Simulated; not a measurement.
## CH5GeNSi, SMILES [GeH3][C]1=N[SiH2]1: a ladder of methods at one geometry, step by step

With the Python package of the program (0.2.0).

Notebook, run cell by cell (the value of a cell's last expression is shown):

```python
from pathlib import Path

import dft as az
import numpy as np
```

```python
config = {
    "basis": "def2-SVP",
}
```

```python
mol = (
    az.Crystal.molecule()
    .atom("Ge", (0.294, 1.1105, -1.0088))
    .atom("C", (-0.468, -0.3022, 0.0093))
    .atom("N", (-1.5518, -1.1782, 0.2334))
    .atom("Si", (-0.139, -1.3804, 1.2654))
    .atom("H", (1.5571, 0.6943, -1.7322))
    .atom("H", (0.5441, 2.3675, -0.0829))
    .atom("H", (-0.7635, 1.5832, -2.0882))
    .atom("H", (-0.201, -0.6113, 2.5191))
    .atom("H", (0.8166, -2.3297, 0.8677))
)
```

```python
model = mol.calculation().basis(gaussian=config["basis"])
```

```python
print("functional    E (Ha)        dipole (D)   HOMO (eV)  LUMO (eV)")
for name in ["lda", "cam_b3lyp", "r2scan0", "hse06"]:
    r = model.functional(name).forces().orbitals().run(threads=1, backend="cpu", runs_dir="runs").report
    lines = Path(r["orbitals_path"]).read_text().splitlines()
    field_of = lambda key: [line.split("=")[1].strip() for line in lines if line.startswith(key)]
    orbitals = [(27.211386 * float(e), s, float(n)) for e, s, n in zip(field_of("Ene="), field_of("Spin="), field_of("Occup="))]
    homo = max(e for e, _, n in orbitals if n > 0.5)
    lumo = min(e for e, _, n in orbitals if n < 0.5)
    dipole = 4.803205 * np.linalg.norm(r["charge_distribution"]["dipole_moment_e_ang"])
    print(f"{name:10s} {r['free_energy_ev'] / 27.211386246:14.6f} {dipole:9.3f} {homo:11.3f} {lumo:10.3f}")
```

    functional    E (Ha)        dipole (D)   HOMO (eV)  LUMO (eV)
    lda          -2456.659848     2.293      -5.678     -3.182
    cam_b3lyp    -2461.882160     2.505      -8.007     -0.580
    r2scan0      -2461.685476     2.539      -6.935     -1.887
    hse06        -2461.304262     2.441      -6.376     -2.322

Total energies depend on the basis set; only differences at equal settings carry meaning. The geometry is a force-field or estimated start, not a minimum of this method, and the basis set is short of its limit. A lower total doesn't mark the better method: functionals have no common bound, and MP2 and coupled cluster aren't variational. Levels such as HOMO and LUMO are orbital energies: with these approximate functionals they aren't the ionisation energy and electron affinity, and their gap isn't the fundamental gap. hse06 follows the composition of plane-wave codes, whose totals differ by tens of mHa, up to about 0.1 Ha, from the form usual in Gaussian-basis programs (wpbeh). Timing: 22 s on 1 thread of Arm Neoverse V1, with other jobs on the host, peak memory 0.33 GiB.

(Lines on the test bed's own set-up are left out of the output.)
